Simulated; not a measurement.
# CaTa2: a trial structure relaxed

The task: take a trial cell of CaTa2 to zero force and stress.

Computed with an electronic-structure code (DFT PBE, scalar-relativistic, plane waves, PAW, unless a step's input says otherwise).

## Step 1: The system as given

The structure is tetragonal, space group P4/mmm (No. 123). Conventional cell: a = 4.485 Å, b = 4.485 Å, c = 3.443 Å, α = 90.00°, β = 90.00°, γ = 90.00°. Around Ca (site symmetry 4/mmm) lie 8 Ta at 2.83 Å. Ta (site symmetry mmm) has 4 Ca at 2.83 Å and 4 Ta at 3.17 Å in its first shell of neighbours.

Coordinates:

```
CELL_PARAMETERS angstrom
4.48534 0.00000 0.00000
0.00000 4.48534 0.00000
0.00000 0.00000 3.44334
ATOMIC_POSITIONS crystal
Ca 0.50000 0.50000 0.50000
Ta 0.00000 0.50000 0.00000
Ta 0.50000 0.00000 0.00000
```

Recipe of the guess: random cell by space group and Wyckoff sites (P4/mmm, No. 123). Its size is a rough estimate.

## Step 2: Probe: one point on a coarse mesh

input.yaml reads:

```yaml
crystal:
  lattice:
    - [4.48534342, 0.0, 0.0]
    - [0.0, 4.48534342, 0.0]
    - [0.0, 0.0, 3.44334268]
  atoms:
    - { symbol: Ca, position: [0.5, 0.5, 0.5] }
    - { symbol: Ta, position: [0.0, 0.5, 0.0] }
    - { symbol: Ta, position: [0.5, 0.0, 0.0] }
basis:
  ecutwfc: 420
kpoints:
  mp_grid: { grid: [4, 4, 6] }
hamiltonian:
  xc: pbe
scf:
  occupations: { method: gaussian, width: 0.1 }
  lower_state_search: "off"
output:
  forces: true
  stress: true
  eigenvalues: true
```

Launch:

```console
$ dft run input.yaml --threads 1 --pin off --max-ram 2560MiB --backend cpu --events-out ev --progress --plain --runs-dir out
```

Output (excerpt; [...] marks lines left out):

```text
Warning: RAYON_NUM_THREADS=1 ignored (pool sized by the plan → 1); use --threads N
[...]
Pseudopotentials: kind: paw
Pseudopotential: Ca, paw, valence charge 10, recommended cutoff 420 eV (normal), Ca.paw
Pseudopotential: Ta, paw, valence charge 13, recommended cutoff 420 eV (normal), Ta.paw
Functional definition: PBE
[...]
Crystal: 3 atoms, lattice volume = 69.274 Å³
Basis set: ecut = 420 eV, 1371 PW (Γ), exchange–correlation on 60×60×48 points (8 copies of the dense FFT grid, shifted against one another)
Bands: 22, of which v1, the nominal top of the filled ones, is band 18 counted from 1 (17 counted from 0)
Symmetry: 16 space group operations
Space group: P4/mmm (ITA 123), of the structure as read, at distance tolerance 4.1e-5 Å
k-points: 24 of 96
[...]
SCF iter   1: F=—  HF=-21674.849105 eV  |F-HF|=—  |Δ(HF+E_count)|=         —  Δρ=6.77e-3  dr2=5.87e-2  ethr=1.77e-3  ⟨swp⟩=5.4  Hψ=2558  notcnv=0
[...]
SCF iter   7: F=-21674.835889 eV  HF=-21674.835889 eV  |F-HF|=1.64e-10  |Δ(HF+E_count)|=  3.09e-10  Δρ=2.22e-6  dr2=3.67e-9  ethr=2.78e-10  ⟨swp⟩=5.1  Hψ=1999  notcnv=0
[...]
SCF converged after 7 iterations
Free energy (F): -21674.835889 eV
[...]
E sigma→0 (E₀):  -21674.825040 eV
Entropy (-TS):   -0.021697 eV (-7.232 meV/atom)
Fermi energy:    12.498664 eV
[...]
--- Forces (eV/Å), atoms counted from 1 ---
  atom   1  Ca     0.00000000     0.00000000     0.00000000
  atom   2  Ta     0.00000000    -0.00000000     0.00000000
  atom   3  Ta    -0.00000000    -0.00000000     0.00000000
[...]
--- Stress (GPa, compression-positive) ---
        1.907668       0.000000       0.000000
        0.000000       1.907668       0.000000
        0.000000       0.000000       9.482547
  P = ⅓ Tr σ = 4.4326 GPa (44.326 kbar)
--- Band table (eV; the first three rows and the last of 24) ---
  k-point 0: bands = ["-55.5286", "-55.5029", "-26.6751", "-22.1314", "-22.1314", "-22.0129", "-21.9530", "-21.8592", "-21.8592", "-7.8882", "-7.8882", "-7.7468", "6.5288", "9.2991", "10.2150", "10.2914", "10.8859", "12.1715", "12.1715", "15.1395", "15.1395", "15.4076"]
[...]
```

Run time: 1 s. Hardware: 1 thread of Intel Xeon 6985P-C at 2.30GHz (Granite Rapids), shared host; peak memory 0.39 GiB.

The probe gives pressure 4.4 GPa, largest force 0.00 eV/Å, gap on this mesh none (metal). A guess like this is first relaxed loosely on the coarse mesh.

## Step 3: A loose first relaxation

input.yaml, as its differences from that of step 2:

```diff
@@ -22 +22,6 @@
   eigenvalues: true
+relax:
+  adjacent_minimum: "off"
+  f_tol: 0.04
+  max_steps: 70
+  cell: { stress_tol: 0.4 }
```

Launch:

```console
$ dft run input.yaml --threads 1 --pin off --max-ram 2560MiB --backend cpu --events-out ev --progress --plain --runs-dir out
```

Output:

```text
Warning: RAYON_NUM_THREADS=1 ignored (pool sized by the plan → 1); use --threads N
Engine: dft, x86_64-unknown-linux-gnu
[... 4 set-up lines as earlier in the session ...]
  parameter kappa = 0.804
  parameter beta = 0.06672455060314922
  exchange = pbe_x(kappa = kappa, mu = beta*pi^2/3)
  correlation = pbe_c(beta = beta)
Crystal: 3 atoms, lattice volume = 69.274 Å³
Basis set: ecut = 420 eV, 1371 PW (Γ), exchange–correlation on 60×60×48 points (8 copies of the dense FFT grid, shifted against one another)
Bands: 22, of which v1, the nominal top of the filled ones, is band 18 counted from 1 (17 counted from 0)
[... 2 set-up lines as earlier in the session ...]
k-points: 24 of 96
Non-local potential: Ca, projectors of the file, l = 0: 3, l = 1: 2, l = 2: 2
Non-local potential: Ta, projectors of the file, l = 0: 3, l = 1: 2, l = 2: 2, l = 3: 1
PAW form: soft (Blöchl's): semilocal exchange-correlation on the pseudo side does not see the compensation charge
PAW one-centre angular grid: Ca, 110 points (default); XC on 64 Gauss nodes
PAW one-centre angular grid: Ta, 590 points (default); XC on 64 Gauss nodes
Initial density: superposition of atomic densities (neutral atoms: chi_scale 0, normalization atom), corrected by the library's trained network
Initial wavefunctions: pseudopotential atomic-orbital guess
Functional: x = pbe(κ = 0.804, μ = 0.2195149727645171), c = pbe(β = 0.06672455060314922)
SCF iter   1: F=—  HF=-21674.849105 eV  |F-HF|=—  |Δ(HF+E_count)|=         —  Δρ=6.77e-3  dr2=5.87e-2  ethr=1.77e-3  ⟨swp⟩=5.4  Hψ=2558  notcnv=0
preconditioner: auto → Kerker (q_TF=auto, 2.446 Å⁻¹)  [metal: Δε(μ)=0.040 eV  Ē_g=2.613 eV  σ=0.100 eV  W_gap=0.22  n_scr=18 (ndim 8)  ℏωp=15.5 eV  f_vac=0.000  D(μ)=4.26/eV (n_scr^D=38)]
SCF iter   2: F=—  HF=-21674.838668 eV  |F-HF|=—  |Δ(HF+E_count)|=   1.04e-2  Δρ=3.35e-3  dr2=1.32e-2  ethr=1.63e-4  ⟨swp⟩=1.6  Hψ=747  notcnv=0
SCF iter   3: F=—  HF=-21674.835963 eV  |F-HF|=—  |Δ(HF+E_count)|=   2.71e-3  Δρ=7.32e-4  dr2=4.90e-4  ethr=3.68e-5  ⟨swp⟩=2.0  Hψ=656  notcnv=0
SCF iter   4: F=—  HF=-21674.835909 eV  |F-HF|=—  |Δ(HF+E_count)|=   5.36e-5  Δρ=1.59e-4  dr2=2.52e-5  ethr=1.36e-6  ⟨swp⟩=2.0  Hψ=671  notcnv=0
SCF iter   5: F=—  HF=-21674.835889 eV  |F-HF|=—  |Δ(HF+E_count)|=   2.02e-5  Δρ=4.52e-5  dr2=3.18e-6  ethr=6.99e-8  ⟨swp⟩=2.0  Hψ=628  notcnv=0
SCF iter   6: F=—  HF=-21674.835889 eV  |F-HF|=—  |Δ(HF+E_count)|=   1.19e-7  Δρ=1.38e-5  dr2=2.21e-7  ethr=8.82e-9  ⟨swp⟩=2.0  Hψ=618  notcnv=0
SCF iter   7: F=-21674.835889 eV  HF=-21674.835889 eV  |F-HF|=1.86e-10  |Δ(HF+E_count)|=  3.24e-10  Δρ=2.22e-6  dr2=3.67e-9  ethr=2.78e-10  ⟨swp⟩=5.1  Hψ=1999  notcnv=0
SCF 1 converged in 7 iterations: F = -21674.835889 eV  dr2 = 3.67e-9
relax step   1: F+E_penalty+E_count = -21674.83588876 eV  Δ(F+E_penalty+E_count) = +0.000e0 eV  max|allowed force component| = 9.256e-29 eV/Å  Δτ_max = 0.0000 Å  P = +4.433 GPa  Ω = 69.274 Å³  (7 SCF iters, dr2 threshold 1.00e-7 eV, accepted)
Crystal: 3 atoms, lattice volume = 73.205 Å³
Basis set: ecut = 420 eV, 1437 PW (Γ), exchange–correlation on 60×60×48 points (8 copies of the dense FFT grid, shifted against one another)
Initial density: handed on by an earlier stage of this run
Initial wavefunctions: those handed on with the density
iter 1 solved again at ethr=1.27e-4 eV; its pass at ethr=3.10e-3 eV (dr2=4.56e-2 eV) is discarded
SCF iter   1: F=—  HF=-21675.024879 eV  |F-HF|=—  |Δ(HF+E_count)|=         —  Δρ=4.81e-3  dr2=4.71e-2  ethr=1.27e-4  ⟨swp⟩=1.1  Hψ=3056  notcnv=0
preconditioner: auto → Kerker (q_TF=auto, 2.424 Å⁻¹)  [metal: Δε(μ)=0.062 eV  Ē_g=2.535 eV  σ=0.100 eV  W_gap=0.34  n_scr=18 (ndim 8)  ℏωp=15.0 eV  f_vac=0.000  D(μ)=4.09/eV (n_scr^D=38)]
SCF iter   2: F=—  HF=-21675.017245 eV  |F-HF|=—  |Δ(HF+E_count)|=   7.63e-3  Δρ=2.89e-3  dr2=1.69e-2  ethr=1.27e-4  ⟨swp⟩=1.3  Hψ=535  notcnv=0
SCF iter   3: F=—  HF=-21675.013137 eV  |F-HF|=—  |Δ(HF+E_count)|=   4.11e-3  Δρ=6.68e-4  dr2=6.96e-4  ethr=4.69e-5  ⟨swp⟩=2.0  Hψ=646  notcnv=0
SCF iter   4: F=—  HF=-21675.012987 eV  |F-HF|=—  |Δ(HF+E_count)|=   1.50e-4  Δρ=2.04e-4  dr2=5.80e-5  ethr=1.93e-6  ⟨swp⟩=2.0  Hψ=634  notcnv=0
SCF iter   5: F=—  HF=-21675.012924 eV  |F-HF|=—  |Δ(HF+E_count)|=   6.27e-5  Δρ=5.73e-5  dr2=3.71e-6  ethr=1.61e-7  ⟨swp⟩=2.0  Hψ=617  notcnv=0
SCF iter   6: F=-21675.012926 eV  HF=-21675.012926 eV  |F-HF|=1.09e-7  |Δ(HF+E_count)|=   1.15e-6  Δρ=1.46e-5  dr2=1.80e-7  ethr=8.33e-10  ⟨swp⟩=3.8  Hψ=2190  notcnv=0
SCF 2 converged in 6 iterations: F = -21675.012926 eV  dr2 = 1.80e-7
relax step   2: F+E_penalty+E_count = -21675.01292574 eV  Δ(F+E_penalty+E_count) = -1.770e-1 eV  max|allowed force component| = 2.708e-29 eV/Å  Δτ_max = 0.0000 Å  P = +0.181 GPa  Ω = 73.205 Å³  energy of the carried Pulay correction = -6.004e-4 eV  (6 SCF iters, dr2 threshold 3.00e-7 eV, accepted)
Crystal: 3 atoms, lattice volume = 74.923 Å³
Basis set: ecut = 420 eV, 1485 PW (Γ), exchange–correlation on 60×60×48 points (8 copies of the dense FFT grid, shifted against one another)
iter 1 solved again at ethr=4.85e-5 eV; its pass at ethr=3.10e-3 eV (dr2=1.75e-2 eV) is discarded
SCF iter   1: F=—  HF=-21675.229124 eV  |F-HF|=—  |Δ(HF+E_count)|=         —  Δρ=4.15e-3  dr2=1.77e-2  ethr=4.85e-5  ⟨swp⟩=1.2  Hψ=3346  notcnv=0
preconditioner: auto → Kerker (q_TF=auto, 2.415 Å⁻¹)  [metal: Δε(μ)=0.015 eV  Ē_g=2.541 eV  σ=0.100 eV  W_gap=0.09  n_scr=18 (ndim 8)  ℏωp=14.9 eV  f_vac=0.000  D(μ)=4.31/eV (n_scr^D=38)]
SCF iter   2: F=—  HF=-21675.226975 eV  |F-HF|=—  |Δ(HF+E_count)|=   2.15e-3  Δρ=2.54e-3  dr2=6.32e-3  ethr=4.85e-5  ⟨swp⟩=1.1  Hψ=530  notcnv=0
SCF iter   3: F=—  HF=-21675.225964 eV  |F-HF|=—  |Δ(HF+E_count)|=   1.01e-3  Δρ=3.93e-4  dr2=1.72e-4  ethr=1.76e-5  ⟨swp⟩=2.0  Hψ=645  notcnv=0
SCF iter   4: F=—  HF=-21675.225915 eV  |F-HF|=—  |Δ(HF+E_count)|=   4.90e-5  Δρ=1.18e-4  dr2=1.47e-5  ethr=4.77e-7  ⟨swp⟩=2.0  Hψ=608  notcnv=0
SCF iter   5: F=—  HF=-21675.225915 eV  |F-HF|=—  |Δ(HF+E_count)|=   5.40e-7  Δρ=2.76e-5  dr2=9.18e-7  ethr=4.09e-8  ⟨swp⟩=2.0  Hψ=619  notcnv=0
SCF iter   6: F=-21675.225915 eV  HF=-21675.225915 eV  |F-HF|=1.71e-8  |Δ(HF+E_count)|=   1.89e-7  Δρ=7.88e-6  dr2=6.94e-8  ethr=8.33e-10  ⟨swp⟩=5.6  Hψ=2129  notcnv=0
SCF 3 converged in 6 iterations: F = -21675.225915 eV  dr2 = 6.94e-8
relax step   3: F+E_penalty+E_count = -21675.22591481 eV  Δ(F+E_penalty+E_count) = -2.130e-1 eV  max|allowed force component| = 7.363e-30 eV/Å  Δτ_max = 0.0000 Å  P = -1.199 GPa  Ω = 74.923 Å³  energy of the carried Pulay correction = -8.347e-4 eV  (6 SCF iters, dr2 threshold 3.00e-7 eV, accepted)
[... from here on, the SCF cycles and remarks between the steps are left out ...]
relax step   4: F+E_penalty+E_count = -21675.49111899 eV  Δ(F+E_penalty+E_count) = -2.652e-1 eV  max|allowed force component| = 5.049e-29 eV/Å  Δτ_max = 0.0000 Å  P = -1.592 GPa  Ω = 76.013 Å³  energy of the carried Pulay correction = -9.687e-4 eV  (6 SCF iters, dr2 threshold 3.00e-7 eV, accepted)
relax step   5: F+E_penalty+E_count = -21675.79925280 eV  Δ(F+E_penalty+E_count) = -3.081e-1 eV  max|allowed force component| = 8.086e-30 eV/Å  Δτ_max = 0.0000 Å  P = -1.819 GPa  Ω = 76.703 Å³  energy of the carried Pulay correction = -1.041e-3 eV  (6 SCF iters, dr2 threshold 3.00e-7 eV, accepted)
relax step   6: F+E_penalty+E_count = -21676.18545814 eV  Δ(F+E_penalty+E_count) = -3.862e-1 eV  max|allowed force component| = 1.893e-29 eV/Å  Δτ_max = 0.0000 Å  P = -0.592 GPa  Ω = 75.798 Å³  energy of the carried Pulay correction = -8.745e-4 eV  (6 SCF iters, dr2 threshold 3.00e-7 eV, accepted)
relax step   7: F+E_penalty+E_count = -21676.54902430 eV  Δ(F+E_penalty+E_count) = -3.636e-1 eV  max|allowed force component| = 1.052e-29 eV/Å  Δτ_max = 0.0000 Å  P = +1.167 GPa  Ω = 74.411 Å³  energy of the carried Pulay correction = -6.335e-4 eV  (6 SCF iters, dr2 threshold 3.00e-7 eV, accepted)
relax step   8: F+E_penalty+E_count = -21676.83735396 eV  Δ(F+E_penalty+E_count) = -2.883e-1 eV  max|allowed force component| = 2.051e-29 eV/Å  Δτ_max = 0.0000 Å  P = +2.195 GPa  Ω = 73.773 Å³  energy of the carried Pulay correction = -5.037e-4 eV  (6 SCF iters, dr2 threshold 3.00e-7 eV, accepted)
relax step   9: F+E_penalty+E_count = -21677.06068790 eV  Δ(F+E_penalty+E_count) = -2.233e-1 eV  max|allowed force component| = 2.314e-29 eV/Å  Δτ_max = 0.0000 Å  P = +2.100 GPa  Ω = 73.809 Å³  energy of the carried Pulay correction = -4.768e-4 eV  (6 SCF iters, dr2 threshold 3.00e-7 eV, accepted)
relax step  10: F+E_penalty+E_count = -21677.20696489 eV  Δ(F+E_penalty+E_count) = -1.463e-1 eV  max|allowed force component| = 5.259e-30 eV/Å  Δτ_max = 0.0000 Å  P = +0.817 GPa  Ω = 74.079 Å³  energy of the carried Pulay correction = -4.845e-4 eV  (6 SCF iters, dr2 threshold 3.00e-7 eV, accepted)
relax step  11: F+E_penalty+E_count = -21677.25388814 eV  Δ(F+E_penalty+E_count) = -4.692e-2 eV  max|allowed force component| = 2.106e-28 eV/Å  Δτ_max = 0.0000 Å  P = +0.241 GPa  Ω = 73.152 Å³  energy of the carried Pulay correction = -3.093e-4 eV  (6 SCF iters, dr2 threshold 3.00e-7 eV, accepted)
relax step  12: F+E_penalty+E_count = -21677.25535714 eV  Δ(F+E_penalty+E_count) = -1.469e-3 eV  max|allowed force component| = 2.419e-29 eV/Å  Δτ_max = 0.0000 Å  P = -0.061 GPa  Ω = 73.644 Å³  energy of the carried Pulay correction = -3.900e-4 eV  (6 SCF iters, dr2 threshold 3.00e-7 eV, accepted)
relax step  13: F+E_penalty+E_count = -21677.67776621 eV  Δ(F+E_penalty+E_count) = -4.224e-1 eV  max|allowed force component| = 1.788e-29 eV/Å  Δτ_max = 0.0000 Å  P = +5.460 GPa  Ω = 73.644 Å³  stress off target by 1.60e1 GPa  SCF on the basis re-selected at this cell (its energy is not comparable with the rows above)  (7 SCF iters)
relax step  14: F+E_penalty+E_count = -21677.90035131 eV  Δ(F+E_penalty+E_count) = -2.226e-1 eV  max|allowed force component| = 2.229e-28 eV/Å  Δτ_max = 0.0000 Å  P = +3.870 GPa  Ω = 75.315 Å³  energy of the carried Pulay correction = -2.890e-4 eV  (6 SCF iters, dr2 threshold 3.00e-7 eV, accepted)
relax step  15: F+E_penalty+E_count = -21678.08677273 eV  Δ(F+E_penalty+E_count) = -1.864e-1 eV  max|allowed force component| = 3.188e-30 eV/Å  Δτ_max = 0.0000 Å  P = +3.272 GPa  Ω = 76.332 Å³  energy of the carried Pulay correction = -4.616e-4 eV  (6 SCF iters, dr2 threshold 3.00e-7 eV, accepted)
relax step  16: F+E_penalty+E_count = -21678.23562334 eV  Δ(F+E_penalty+E_count) = -1.489e-1 eV  max|allowed force component| = 1.683e-29 eV/Å  Δτ_max = 0.0000 Å  P = +2.924 GPa  Ω = 77.423 Å³  energy of the carried Pulay correction = -6.442e-4 eV  (6 SCF iters, dr2 threshold 3.00e-7 eV, accepted)
relax step  17: F+E_penalty+E_count = -21678.32206133 eV  Δ(F+E_penalty+E_count) = -8.644e-2 eV  max|allowed force component| = 1.683e-29 eV/Å  Δτ_max = 0.0000 Å  P = +1.853 GPa  Ω = 79.281 Å³  energy of the carried Pulay correction = -9.493e-4 eV  (6 SCF iters, dr2 threshold 3.00e-7 eV, accepted)
relax step  18: F+E_penalty+E_count = -21678.34969863 eV  Δ(F+E_penalty+E_count) = -2.764e-2 eV  max|allowed force component| = 9.256e-29 eV/Å  Δτ_max = 0.0000 Å  P = -0.441 GPa  Ω = 82.354 Å³  energy of the carried Pulay correction = -1.438e-3 eV  (6 SCF iters, dr2 threshold 3.00e-7 eV, accepted)
relax step  19: F+E_penalty+E_count = -21678.35153770 eV  Δ(F+E_penalty+E_count) = -1.839e-3 eV  max|allowed force component| = 2.234e-28 eV/Å  Δτ_max = 0.0000 Å  P = +0.146 GPa  Ω = 82.031 Å³  energy of the carried Pulay correction = -1.388e-3 eV  (5 SCF iters, dr2 threshold 3.00e-7 eV, accepted)
Basis set: ecut = 420 eV, 1579 PW (Γ), exchange–correlation on 50×50×80 points (8 copies of the dense FFT grid, shifted against one another)
iter 1 solved again at ethr=3.94e-7 eV; its pass at ethr=3.10e-3 eV (dr2=1.42e-4 eV) is discarded
SCF iter   1: F=—  HF=-21678.355574 eV  |F-HF|=—  |Δ(HF+E_count)|=         —  Δρ=4.81e-4  dr2=1.07e-5  ethr=3.94e-7  ⟨swp⟩=2.9  Hψ=3962  notcnv=0
preconditioner: auto → Kerker (q_TF=auto, 2.378 Å⁻¹)  [metal: Δε(μ)=0.013 eV  Ē_g=3.168 eV  σ=0.100 eV  W_gap=0.07  n_scr=16 (ndim 8)  ℏωp=14.2 eV  f_vac=0.000  D(μ)=5.27/eV (n_scr^D=50)]
SCF iter   2: F=—  HF=-21678.356315 eV  |F-HF|=—  |Δ(HF+E_count)|=   7.41e-4  Δρ=2.47e-4  dr2=2.80e-6  ethr=2.97e-8  ⟨swp⟩=1.8  Hψ=583  notcnv=0
SCF iter   3: F=—  HF=-21678.356557 eV  |F-HF|=—  |Δ(HF+E_count)|=   2.42e-4  Δρ=7.30e-6  dr2=2.00e-8  ethr=7.78e-9  ⟨swp⟩=2.0  Hψ=837  notcnv=0
SCF iter   4: F=—  HF=-21678.356557 eV  |F-HF|=—  |Δ(HF+E_count)|=   5.24e-8  Δρ=1.80e-6  dr2=2.87e-9  ethr=5.33e-12  ⟨swp⟩=5.8  Hψ=2213  notcnv=0
SCF iter   5: F=-21678.356557 eV  HF=-21678.356557 eV  |F-HF|=2.55e-11  |Δ(HF+E_count)|=   4.25e-9  Δρ=5.58e-7  dr2=6.15e-10  ethr=5.33e-12  ⟨swp⟩=4.0  Hψ=1625  notcnv=0
SCF 20 converged in 5 iterations: F = -21678.356557 eV  dr2 = 6.15e-10
relax step  20: F+E_penalty+E_count = -21678.35655720 eV  Δ(F+E_penalty+E_count) = -5.019e-3 eV  max|allowed force component| = 2.279e-28 eV/Å  Δτ_max = 0.0000 Å  P = +0.196 GPa  Ω = 82.031 Å³  stress off target by 2.97e-1 GPa  SCF on the basis re-selected at this cell (its energy is not comparable with the rows above)  (5 SCF iters)
basis re-selected at this cell: Δ(F+E_penalty+E_count) = -5.019e-3 eV, ΔP = +0.050 GPa vs the last step (what re-selecting the basis moved, of the pressure what is left beyond the Pulay correction that the steps carried, after the strain that the cell walked since its last selection, with what the two solves' SCF thresholds leave and, on support functions, any second-order correction that the steps lacked; it is no measure of the basis error at this ecutwfc). The dense FFT grid was sized anew with the basis: this SCF ran on 25×25×40 points, the steps before it on 27×27×36, so part of this shift can come from that change (see relax.cell in the input reference). This SCF's stress stands 2.97e-1 GPa from its target on what of the cell is left free (relax.cell.stress_tol is 4.00e-1 GPa) and its largest allowed force component is 2.28e-28 eV/Å (relax.f_tol is 4.00e-2 eV/Å): within both
SCF converged after 5 iterations
Free energy (F): -21678.356557 eV
Harris-Foulkes:  -21678.356557 eV  (|F-HF|=2.55e-11)
Internal energy: -21678.330193 eV  (E = F + TS)
E sigma→0 (E₀):  -21678.343375 eV
Entropy (-TS):   -0.026364 eV (-8.788 meV/atom)
Fermi energy:    10.435520 eV
--- Per-component energies (eV) ---
  E_band       = -540.216223
  E_kinetic    = 1008.151332
  E_local      = -2952.421144  (includes V_loc(G=0)·N_el)
  E_nonlocal   = 96.456269
  E_hartree    = 1086.859393
  E_xc         = -571.041373
  E_vxc        = -575.175125  (∫ρ·V_xc dr)
  E_paw        = -17652.181428  (= ΣΔE_a)
  E_vpaw       = -290.945954  (= ΣTr[D̂ρ^β])
  E_aug_tail   = 0.000290  (compensation charges beyond the density's cutoff)
  E_ewald      = -2694.153532
  E_smearing   = -0.026364  (= −TS)
  E_closure    = 0.000000  (closes the sum)
  Σ components = -21678.356557   (vs F -21678.356557, Δ=0.00e0)
--- Forces (eV/Å), atoms counted from 1 ---
  atom   1  Ca    -0.00000000     0.00000000     0.00000000
  atom   2  Ta     0.00000000    -0.00000000    -0.00000000
  atom   3  Ta     0.00000000     0.00000000    -0.00000000
  max |Σ_I F_I| component: 3.39e-28 eV/Å
--- Stress (GPa, compression-positive) ---
        0.296806      -0.000000      -0.000000
       -0.000000       0.296806      -0.000000
       -0.000000      -0.000000      -0.006409
  P = ⅓ Tr σ = 0.1957 GPa (1.957 kbar)
--- Band table (eV; the first three rows and the last of 24) ---
  k-point 0: bands = ["-57.0356", "-56.7519", "-30.8671", "-24.2107", "-24.2107", "-23.6265", "-23.2268", "-22.7586", "-22.7586", "-11.8780", "-11.8780", "-11.7460", "4.0886", "6.2830", "7.6763", "7.7055", "9.8032", "9.8032", "10.2538", "11.2788", "12.0373", "14.6134"]
  k-point 1: bands = ["-57.0356", "-56.7519", "-30.8672", "-24.2107", "-24.2107", "-23.6262", "-23.2268", "-22.7586", "-22.7586", "-11.8781", "-11.8781", "-11.7478", "4.1591", "6.2936", "7.6769", "7.6998", "9.8438", "9.8438", "9.8860", "11.4111", "12.1924", "14.2786"]
  k-point 2: bands = ["-57.0356", "-56.7519", "-30.8673", "-24.2107", "-24.2107", "-23.6257", "-23.2269", "-22.7586", "-22.7586", "-11.8784", "-11.8784", "-11.7514", "4.3121", "6.3153", "7.6781", "7.6791", "9.3180", "9.9300", "9.9300", "11.7762", "12.3073", "13.5454"]
  k-point 23: bands = ["-56.8919", "-56.8919", "-30.8487", "-24.4701", "-24.4370", "-23.4179", "-23.4179", "-22.6158", "-22.5882", "-11.9887", "-11.9887", "-11.7199", "7.6278", "7.7787", "7.7787", "7.9768", "10.3309", "10.3309", "11.9512", "12.2674", "12.2731", "13.0454"]
--- Relaxed structure (18 steps of the walk, 18 accepted, 2 SCFs on fresh bases) ---
  F+E_penalty+E_count = -21678.35655720 eV   max|allowed force component| = 2.279e-28 eV/Å   (the final SCF, on the basis selected at the relaxed cell)
  cell:  # Å, volume = 82.0313 Å³
    - [3.7091737819547634, 1.6826829370568453e-33, 0.0]
    - [2.103353671321057e-33, 3.7091737819547634, 0.0]
    - [0.0, 0.0, 5.962455079106562]
  atoms:
    - { symbol: Ca, position: [0.5, 0.5, 0.5000000000000001] }
    - { symbol: Ta, position: [1.24145062968293e-33, 0.5, 0.0] }
    - { symbol: Ta, position: [0.5, -1.1998122254470636e-34, 0.0] }
```

It took 24 s on 1 thread of Intel Xeon 6985P-C at 2.30GHz (Granite Rapids), shared host; peak memory 0.42 GiB.

Relaxation path:

```csv
step,E - E(step 1) (eV/cell),largest force component (eV/Å),pressure (GPa),volume (Å³)
1,0.0000,0.0000,4.43,69.27
2,-0.1770,0.0000,0.18,73.21
3,-0.3900,0.0000,-1.20,74.92
4,-0.6552,0.0000,-1.59,76.01
5,-0.9634,0.0000,-1.82,76.70
6,-1.3496,0.0000,-0.59,75.80
7,-1.7131,0.0000,1.17,74.41
8,-2.0015,0.0000,2.20,73.77
9,-2.2248,0.0000,2.10,73.81
10,-2.3711,0.0000,0.82,74.08
11,-2.4180,0.0000,0.24,73.15
12,-2.4195,0.0000,-0.06,73.64
13,-2.8419,0.0000,5.46,73.64
14,-3.0645,0.0000,3.87,75.32
15,-3.2509,0.0000,3.27,76.33
16,-3.3997,0.0000,2.92,77.42
17,-3.4862,0.0000,1.85,79.28
18,-3.5138,0.0000,-0.44,82.35
19,-3.5156,0.0000,0.15,82.03
20,-3.5207,0.0000,0.20,82.03
```

Step 1 is the start. Steps 13, 20 each repeat the geometry before them on a plane-wave basis chosen anew, so the energy can jump there without any move.

|  | before | after | change |
| --- | --- | --- | --- |
| a (Å) | 4.485 | 3.709 | -17.3 % |
| b (Å) | 4.485 | 3.709 | -17.3 % |
| c (Å) | 3.443 | 5.962 | +73.2 % |
| volume (Å³/atom) | 23.09 | 27.34 | +18.4 % |
| shortest distance (Å) | 2.827 | 2.623 | -7.2 % |
| space group (0.01 Å) | P4/mmm | P4/mmm | same |

Forces and stress were held to the start's 16 operations: a distortion of lower symmetry was not tested.

(Part 1 of 2 ends here.)
